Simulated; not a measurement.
**Si8Ni5: relaxing cell and atoms**

Aim: for Si8Ni5, 2 runs in a chain (relaxing cell and atoms).

Computed with an electronic-structure code (DFT PBE, scalar-relativistic, plane waves, PAW, unless a step's input says otherwise).

## (1) The starting structure

The structure is cubic, space group Pm-3m (No. 221). Conventional cell: a = 5.431 Å, b = 5.431 Å, c = 5.431 Å, α = 90.00°, β = 90.00°, γ = 90.00°. Around Ni (site symmetry 4/mmm) lie 8 Si at 2.35 Å. Ni (site symmetry m-3m) is surrounded by 8 Si at 2.35 Å. Around Si (site symmetry 3m) lie 5 Ni at 2.35 Å.

As a file:

```xyz
13
Lattice="5.4310 0.0000 0.0000 0.0000 5.4310 0.0000 0.0000 0.0000 5.4310" Properties=species:S:1:pos:R:3 pbc="T T T"
Ni    0.0000    0.0000    0.0000
Ni    0.0000    2.7155    2.7155
Ni    2.7155    0.0000    2.7155
Ni    2.7155    2.7155    0.0000
Si    1.3578    1.3578    1.3578
Si    4.0732    4.0732    4.0732
Si    1.3578    4.0732    4.0732
Si    4.0732    1.3578    1.3578
Si    4.0732    1.3578    4.0732
Si    1.3578    4.0732    1.3578
Si    4.0732    4.0732    1.3578
Si    1.3578    1.3578    4.0732
Ni    2.7155    0.0000    0.0000
```

## (2) Relaxing cell and atoms: Si8Ni5, no spin

Contents of input.yaml:

```yaml
crystal:
  lattice:
    - [5.431, 0.0, 0.0]
    - [0.0, 5.431, 0.0]
    - [0.0, 0.0, 5.431]
  atoms:
    - { symbol: Ni, position: [0.0, 0.0, 0.0] }
    - { symbol: Ni, position: [0.0, 0.5, 0.5] }
    - { symbol: Ni, position: [0.5, 0.0, 0.5] }
    - { symbol: Ni, position: [0.5, 0.5, 0.0] }
    - { symbol: Si, position: [0.25, 0.25, 0.25] }
    - { symbol: Si, position: [0.75, 0.75, 0.75] }
    - { symbol: Si, position: [0.25, 0.75, 0.75] }
    - { symbol: Si, position: [0.75, 0.25, 0.25] }
    - { symbol: Si, position: [0.75, 0.25, 0.75] }
    - { symbol: Si, position: [0.25, 0.75, 0.25] }
    - { symbol: Si, position: [0.75, 0.75, 0.25] }
    - { symbol: Si, position: [0.25, 0.25, 0.75] }
    - { symbol: Ni, position: [0.5, 0.0, 0.0] }
scf:
  occupations: { method: methfessel_paxton, width: 0.1 }
output:
  forces: true
  stress: true
  eigenvalues: true
  write_density: true
  write_potential: true
  elf: true
  volumetric_format: npy
kpoints:
  mp_grid: { grid: [6, 6, 6] }
hamiltonian:
  xc: pbe
relax:
  f_tol: 0.01
  adjacent_minimum: "off"
  cell: { stress_tol: 0.05, fix: [shape] }
```

Command:

```bash
dft run input.yaml --threads 4 --pin off --max-ram 10240MiB --backend cpu --events-out ev --progress --plain --runs-dir out
```

Standard output:

```text
Warning: RAYON_NUM_THREADS=4 ignored (pool sized by the plan → 4); use --threads N
Engine: dft, x86_64-unknown-linux-gnu
Pseudopotentials: kind: paw
Pseudopotential: Ni, paw, valence charge 18, recommended cutoff 420 eV (normal), Ni.paw
Pseudopotential: Si, paw, valence charge 4, recommended cutoff 420 eV (normal), Si.paw
Functional definition: PBE
  parameter kappa = 0.804
  parameter beta = 0.06672455060314922
  exchange = pbe_x(kappa = kappa, mu = beta*pi^2/3)
  correlation = pbe_c(beta = beta)
Crystal: 13 atoms, lattice volume = 160.191 Å³
Basis set: ecut = 420 eV, 3119 PW (Γ), exchange–correlation on 80×80×80 points (8 copies of the dense FFT grid, shifted against one another)
Bands: 74, of which v1, the nominal top of the filled ones, is band 61 counted from 1 (60 counted from 0)
Symmetry: 48 space group operations
Space group: Pm-3m (ITA 221), of the structure as read, at distance tolerance 5.4e-5 Å
k-points: 20 of 216
Non-local potential: Ni, projectors of the file, l = 0: 3, l = 1: 2, l = 2: 3, l = 3: 1
Non-local potential: Si, projectors of the file, l = 0: 2, l = 1: 2, l = 2: 2
PAW form: soft (Blöchl's): semilocal exchange-correlation on the pseudo side does not see the compensation charge
PAW one-centre angular grid: Ni, 590 points (default); XC on 64 Gauss nodes
PAW one-centre angular grid: Si, 110 points (default); XC on 64 Gauss nodes
Initial density: superposition of atomic densities (neutral atoms: chi_scale 0, normalization atom), corrected by the library's trained network
Initial wavefunctions: pseudopotential atomic-orbital guess
Functional: x = pbe(κ = 0.804, μ = 0.2195149727645171), c = pbe(β = 0.06672455060314922)
SCF iter   1: F=—  HF=-34288.135509 eV  |F-HF|=—  |Δ(HF+E_count)|=         —  Δρ=9.94e-3  dr2=9.47e-2  ethr=1.77e-3  ⟨swp⟩=10.2  Hψ=6832  notcnv=0  defer=4
preconditioner: auto → Kerker (q_TF=auto, 2.607 Å⁻¹)  [metal: Δε(μ)=0.018 eV  Ē_g=7.306 eV  σ=0.100 eV  W_gap=0.15  n_scr=56 (ndim 8)  ℏωp=26.6 eV  f_vac=0.002  D(μ)=7.02/eV (n_scr^D=56)]
SCF iter   2: F=—  HF=-34288.126104 eV  |F-HF|=—  |Δ(HF+E_count)|=   9.40e-3  S|Δr|=    0.00e0  Δρ=3.86e-3  dr2=2.29e-2  ethr=7.76e-5  ⟨swp⟩=1.8  Hψ=2065  notcnv=0  defer=9
SCF iter   3: F=—  HF=-34288.122787 eV  |F-HF|=—  |Δ(HF+E_count)|=   3.32e-3  S|Δr|=    0.00e0  Δρ=1.14e-3  dr2=3.43e-3  ethr=1.88e-5  ⟨swp⟩=1.9  Hψ=1694  notcnv=0  defer=9
SCF iter   4: F=—  HF=-34288.122335 eV  |F-HF|=—  |Δ(HF+E_count)|=   4.52e-4  S|Δr|=    0.00e0  Δρ=3.83e-4  dr2=5.37e-4  ethr=2.81e-6  ⟨swp⟩=2.0  Hψ=2023  notcnv=0  defer=9
SCF iter   5: F=—  HF=-34288.122279 eV  |F-HF|=—  |Δ(HF+E_count)|=   5.65e-5  S|Δr|=    0.00e0  Δρ=2.26e-4  dr2=6.95e-5  ethr=4.40e-7  ⟨swp⟩=2.1  Hψ=2039  notcnv=0  defer=9
SCF iter   6: F=—  HF=-34288.122407 eV  |F-HF|=—  |Δ(HF+E_count)|=   1.28e-4  S|Δr|=    0.00e0  Δρ=8.53e-5  dr2=9.04e-6  ethr=5.70e-8  ⟨swp⟩=2.0  Hψ=2326  notcnv=0  defer=9
SCF iter   7: F=—  HF=-34288.122407 eV  |F-HF|=—  |Δ(HF+E_count)|=   2.49e-7  S|Δr|=    0.00e0  Δρ=2.08e-5  dr2=6.72e-7  ethr=7.41e-9  ⟨swp⟩=2.0  Hψ=2104  notcnv=0  defer=9
SCF iter   8: F=—  HF=-34288.122407 eV  |F-HF|=—  |Δ(HF+E_count)|=   2.69e-9  S|Δr|=    0.00e0  Δρ=1.73e-5  dr2=3.76e-7  ethr=8.20e-11  ⟨swp⟩=15.1  Hψ=11899  notcnv=0
SCF iter   9: F=-34288.122407 eV  HF=-34288.122407 eV  |F-HF|=8.30e-9  |Δ(HF+E_count)|=   2.40e-8  S|Δr|=    0.00e0  Δρ=3.56e-6  dr2=2.43e-8  ethr=8.20e-11  ⟨swp⟩=6.8  Hψ=9841  notcnv=0
SCF 1 converged in 9 iterations: F = -34288.122407 eV  dr2 = 2.43e-8
relax step   1: F+E_penalty+E_count = -34288.12240656 eV  Δ(F+E_penalty+E_count) = +0.000e0 eV  max|allowed force component| = 7.745e-1 eV/Å  Δτ_max = 0.0000 Å  P = +9.461 GPa  Ω = 160.191 Å³  fix = [alpha, beta, gamma, b/a, c/a]  (9 SCF iters, dr2 threshold 1.00e-7 eV, accepted)
[... 15 lines left out ...]
relax step   2: F+E_penalty+E_count = -34288.52556147 eV  Δ(F+E_penalty+E_count) = -4.032e-1 eV  max|allowed force component| = 3.866e-1 eV/Å  Δτ_max = 0.0314 Å  P = +4.564 GPa  Ω = 163.761 Å³  energy of the carried Pulay correction = -1.129e-3 eV  fix = [alpha, beta, gamma, b/a, c/a]  (8 SCF iters, dr2 threshold 1.30e-6 eV, accepted)
[... 13 lines left out ...]
relax step   3: F+E_penalty+E_count = -34288.68232174 eV  Δ(F+E_penalty+E_count) = -1.568e-1 eV  max|allowed force component| = 5.558e-2 eV/Å  Δτ_max = 0.0320 Å  P = +0.908 GPa  Ω = 167.199 Å³  energy of the carried Pulay correction = -2.192e-3 eV  fix = [alpha, beta, gamma, b/a, c/a]  (8 SCF iters, dr2 threshold 1.30e-6 eV, accepted)
[... 10 lines left out ...]
relax step   4: F+E_penalty+E_count = -34288.68636606 eV  Δ(F+E_penalty+E_count) = -4.044e-3 eV  max|allowed force component| = 1.412e-2 eV/Å  Δτ_max = 0.0060 Å  P = -0.061 GPa  Ω = 168.178 Å³  energy of the carried Pulay correction = -2.491e-3 eV  fix = [alpha, beta, gamma, b/a, c/a]  (5 SCF iters, dr2 threshold 1.30e-6 eV, accepted)
[... 9 lines left out ...]
relax step   5: F+E_penalty+E_count = -34288.68652144 eV  Δ(F+E_penalty+E_count) = -1.554e-4 eV  max|allowed force component| = 3.167e-4 eV/Å  Δτ_max = 0.0012 Å  P = +0.005 GPa  Ω = 168.119 Å³  energy of the carried Pulay correction = -2.473e-3 eV  fix = [alpha, beta, gamma, b/a, c/a]  (5 SCF iters, dr2 threshold 1.25e-8 eV, accepted)
[... 12 lines left out ...]
relax step   6: F+E_penalty+E_count = -34288.68901263 eV  Δ(F+E_penalty+E_count) = -2.491e-3 eV  max|allowed force component| = 4.101e-4 eV/Å  Δτ_max = 0.0000 Å  P = +0.012 GPa  Ω = 168.119 Å³  fix = [alpha, beta, gamma, b/a, c/a]  stress off target by 1.25e-2 GPa on what of the cell is left free  SCF on the basis re-selected at this cell (its energy is not comparable with the rows above)  (7 SCF iters)
basis re-selected at this cell: Δ(F+E_penalty+E_count) = -2.491e-3 eV, ΔP = +0.007 GPa vs the last step (what re-selecting the basis moved, of the pressure what is left beyond the Pulay correction that the steps carried, after the strain that the cell walked since its last selection, with what the two solves' SCF thresholds leave and, on support functions, any second-order correction that the steps lacked; it is no measure of the basis error at this ecutwfc). This SCF's stress stands 1.25e-2 GPa from its target on what of the cell is left free (relax.cell.stress_tol is 5.00e-2 GPa) and its largest allowed force component is 4.10e-4 eV/Å (relax.f_tol is 1.00e-2 eV/Å): within both
SCF converged after 7 iterations
Stability not checked: this state was not tested for a lower state beside it, because cold or Methfessel-Paxton smearing, or corrected tetrahedra, fill the levels in a way that the test cannot read (fill_not_monotonic; see scf.lower_state_search)
Free energy (F): -34288.689013 eV
Harris-Foulkes:  -34288.689013 eV  (|F-HF|=7.28e-11)
Internal energy: -34288.690885 eV  (E = F + TS)
E sigma→0 (E₀):  -34288.689481 eV
Entropy (-TS):   0.001872 eV (0.144 meV/atom)
Fermi energy:    13.771044 eV
--- Per-component energies (eV) ---
  E_band       = -1685.624290
  E_kinetic    = 1764.234996
  E_local      = -24567.214581  (includes V_loc(G=0)·N_el)
  E_nonlocal   = 3372.229164
  E_hartree    = 10666.485482
  E_xc         = -879.240150
  E_vxc        = -939.757571  (∫ρ·V_xc dr)
  E_paw        = -12250.377468  (= ΣΔE_a)
  E_vpaw       = -2648.090143  (= ΣTr[D̂ρ^β])
  E_aug_tail   = 0.002310  (compensation charges beyond the density's cutoff)
  E_ewald      = -12394.810638
  E_smearing   = 0.001872  (= −TS)
  E_closure    = -0.000000  (closes the sum)
  Σ components = -34288.689013   (vs F -34288.689013, Δ=0.00e0)
--- Forces (eV/Å), atoms counted from 1 ---
  atom   1  Ni     0.00000000    -0.00000000     0.00000000
  atom   2  Ni     0.00000000    -0.00000000     0.00000000
  atom   3  Ni     0.00000000    -0.00000000     0.00000000
  atom   4  Ni     0.00000000     0.00000000     0.00000000
  atom   5  Si     0.00041013    -0.00041013    -0.00041013
  atom   6  Si    -0.00041013     0.00041013     0.00041013
  atom   7  Si     0.00041013     0.00041013     0.00041013
  atom   8  Si    -0.00041013    -0.00041013    -0.00041013
  atom   9  Si    -0.00041013    -0.00041013     0.00041013
  atom  10  Si     0.00041013     0.00041013    -0.00041013
  atom  11  Si    -0.00041013     0.00041013    -0.00041013
  atom  12  Si     0.00041013    -0.00041013     0.00041013
  atom  13  Ni     0.00000000    -0.00000000    -0.00000000
  max |Σ_I F_I| component: 1.08e-17 eV/Å
--- Stress (GPa, compression-positive) ---
        0.012486       0.000000      -0.000000
        0.000000       0.012486       0.000000
       -0.000000       0.000000       0.012486
  P = ⅓ Tr σ = 0.0125 GPa (0.125 kbar)
--- Band table (eV; the first three rows and the last of 20) ---
  k-point 0: bands = ["-90.6572", "-90.5432", "-90.5431", "-90.5431", "-90.0938", "-51.0699", "-51.0699", "-51.0699", "-50.9636", "-50.9636", "-50.9636", "-50.9350", "-50.9350", "-50.9350", "-50.9349", "-50.9349", "-50.9349", "-50.5285", "-50.5285", "-50.5285", "-0.0162", "3.8149", "3.8149", "3.8149", "5.1415", "5.8478", "5.8478", "6.2059", "6.2059", "6.2059", "8.4813", "8.4813", "8.4813", "8.7790", "8.7790", "8.7790", "9.3263", "9.3263", "9.3263", "9.6844", "9.6844", "10.3217", "10.3464", "10.3464", "10.3464", "10.5354", "10.5354", "10.5354", "10.6149", "10.6149", "10.7052", "10.7052", "10.9888", "11.3421", "11.3421", "11.3421", "12.3526", "12.3526", "12.6626", "13.4411", "13.4411", "13.4411", "14.4614", "15.2113", "15.2113", "15.6355", "15.6355", "15.6355", "15.6596", "15.6596", "15.6596", "17.7413", "17.7413", "17.7413"]
[... 3 lines left out ...]
--- Relaxed structure (5 steps of the walk, 5 accepted, 1 SCFs on fresh bases) ---
  F+E_penalty+E_count = -34288.68901263 eV   max|allowed force component| = 4.101e-4 eV/Å   (the final SCF, on the basis selected at the relaxed cell)
  cell:  # Å, volume = 168.1191 Å³
    - [5.519152407469076, -1.6514754386139493e-98, 1.6823567132583681e-97]
    - [-1.6514754386139493e-98, 5.519152407469076, 0.0]
    - [1.6823567132583681e-97, 0.0, 5.519152407469076]
  atoms:
    - { symbol: Ni, position: [3.5319533117808884e-20, -2.533792593234115e-19, -2.457010999499748e-19] }
    - { symbol: Ni, position: [3.531953311780876e-20, 0.49999999999999994, 0.49999999999999994] }
    - { symbol: Ni, position: [0.49999999999999994, -2.533792593234115e-19, 0.49999999999999994] }
    - { symbol: Ni, position: [0.49999999999999994, 0.49999999999999994, -2.457010999499748e-19] }
    - { symbol: Si, position: [0.2427560674256097, 0.2572439325743902, 0.2572439325743902] }
    - { symbol: Si, position: [0.7572439325743902, 0.7427560674256094, 0.7427560674256094] }
    - { symbol: Si, position: [0.2427560674256097, 0.7427560674256094, 0.7427560674256094] }
    - { symbol: Si, position: [0.7572439325743902, 0.2572439325743902, 0.2572439325743902] }
    - { symbol: Si, position: [0.7572439325743902, 0.2572439325743902, 0.7427560674256094] }
    - { symbol: Si, position: [0.2427560674256097, 0.7427560674256094, 0.2572439325743902] }
    - { symbol: Si, position: [0.7572439325743902, 0.7427560674256094, 0.2572439325743902] }
    - { symbol: Si, position: [0.2427560674256097, 0.2572439325743902, 0.7427560674256094] }
    - { symbol: Ni, position: [0.49999999999999994, -2.533792593234116e-19, -2.4570109994997473e-19] }
```

Run time: 15 s. Hardware: 4 threads of AMD EPYC 9R45 (Zen 5), shared host; peak memory 0.77 GiB.

The steps of the relaxation:

| step | E - E(step 1) (eV/cell) | largest force component (eV/Å) | pressure (GPa) | volume (Å³) |
| --- | --- | --- | --- | --- |
| 1 | 0.0000 | 0.7745 | 9.46 | 160.19 |
| 2 | -0.4032 | 0.3866 | 4.56 | 163.76 |
| 3 | -0.5599 | 0.0556 | 0.91 | 167.20 |
| 4 | -0.5640 | 0.0141 | -0.06 | 168.18 |
| 5 | -0.5641 | 0.0003 | 0.01 | 168.12 |
| 6 | -0.5666 | 0.0004 | 0.01 | 168.12 |

Step 1 is the start. Step 6 repeats the geometry before it on a plane-wave basis chosen anew for that cell, so its energy need not be comparable with the rows above.

|  | before | after | change |
| --- | --- | --- | --- |
| a (Å) | 5.431 | 5.519 | +1.6 % |
| b (Å) | 5.431 | 5.519 | +1.6 % |
| c (Å) | 5.431 | 5.519 | +1.6 % |
| volume (Å³/atom) | 12.32 | 12.93 | +4.9 % |
| shortest distance (Å) | 2.352 | 2.321 | -1.3 % |
| space group (0.01 Å) | Pm-3m | Pm-3m | same |

Forces and stress were held to the start's 48 operations: a distortion of lower symmetry was not tested.

Density in a lattice plane of the grid's cell (edges 5.52 and 5.52 Å, at 0.257 of the third edge), which holds Si.

Values in e/Å³, 12 rows by 12 columns:
```
0.20 0.24 0.31 0.34 0.34 0.29 0.26 0.29 0.34 0.34 0.31 0.24
0.28 0.34 0.34 0.26 0.38 0.34 0.27 0.34 0.38 0.26 0.34 0.34
0.33 0.40 0.22 0.06 0.26 0.34 0.26 0.34 0.26 0.06 0.22 0.40
0.30 0.37 0.34 0.22 0.34 0.31 0.23 0.31 0.34 0.22 0.34 0.37
0.23 0.28 0.37 0.40 0.34 0.24 0.19 0.24 0.34 0.40 0.37 0.28
0.21 0.23 0.30 0.33 0.28 0.20 0.18 0.20 0.28 0.33 0.30 0.23
0.23 0.28 0.37 0.40 0.34 0.24 0.19 0.24 0.34 0.40 0.37 0.28
0.30 0.37 0.34 0.22 0.34 0.31 0.23 0.31 0.34 0.22 0.34 0.37
0.33 0.40 0.22 0.06 0.26 0.34 0.26 0.34 0.26 0.06 0.22 0.40
0.28 0.34 0.34 0.26 0.38 0.34 0.27 0.34 0.38 0.26 0.34 0.34
0.20 0.24 0.31 0.34 0.34 0.29 0.26 0.29 0.34 0.34 0.31 0.24
0.18 0.19 0.23 0.26 0.27 0.26 0.27 0.26 0.27 0.26 0.23 0.19
```
Columns run along the first of these edges and rows up along the second, over one cell in 12 and 12 even steps from the bottom left corner. Atoms in the plane (fractional): Si at (0.24, 0.26), Si at (0.76, 0.26), Si at (0.76, 0.74), Si at (0.24, 0.74).

ELF in the same plane.

Ten even steps from ' ' (0.22) to '@' (0.70):
```
..::--==++******++--::..  ..::--++******++==--::
====**##%%####%%%%**==::..::==**%%%%####%%##**==
**##%%%%**==--++##%%**==--==**%%##++--==**%%%%##
%%@@@@##--......==####++==++####==......--##@@@@
@@@@@@**::--**..::**##**++**##**::..**--::**@@@@
%%@@@@##::..::..--**##++==++##**--..::..::##@@@@
**##%%%%**==--==##%%##++--++##%%##==--==**%%%%##
--==**%%@@@@@@@@@@%%**--::--**%%@@@@@@@@@@%%**==
..::==**%%@@@@@@%%**==::..::==**%%@@@@@@%%**==::
  ..::==##%%@@%%##++--......--++##%%@@%%##==::..
..::==**%%@@@@@@%%**==::..::==**%%@@@@@@%%**==::
--==**%%@@@@@@@@@@%%**--::--**%%@@@@@@@@@@%%**==
**##%%%%**==--==##%%##++--++##%%##==--==**%%%%##
%%@@@@##::..::..--**##++==++##**--..::..::##@@@@
@@@@@@**::--**..::**##**++**##**::..**--::**@@@@
%%@@@@##--......==####++==++####==......--##@@@@
**##%%%%**==--++##%%**==--==**%%##++--==**%%%%##
====**##%%####%%%%**==::..::==**%%%%####%%##**==
..::--==++******++--::..  ..::--++******++==--::
....::--====++==--::..      ..::--==++====--::..
```
Columns run along the first of these edges and rows up along the second, over one cell in 24 and 20 even steps from the bottom left corner. Atoms in the plane (fractional): Si at (0.24, 0.26), Si at (0.76, 0.26), Si at (0.76, 0.74), Si at (0.24, 0.74).

Both are smooth fields of the valence electrons: close to the nuclei they are not physical.

Maxima of ELF outside the ion cores: 0.75 on the Si–Ni line, 1.0 Å from Si.

(Continued in part 2 of 2.)
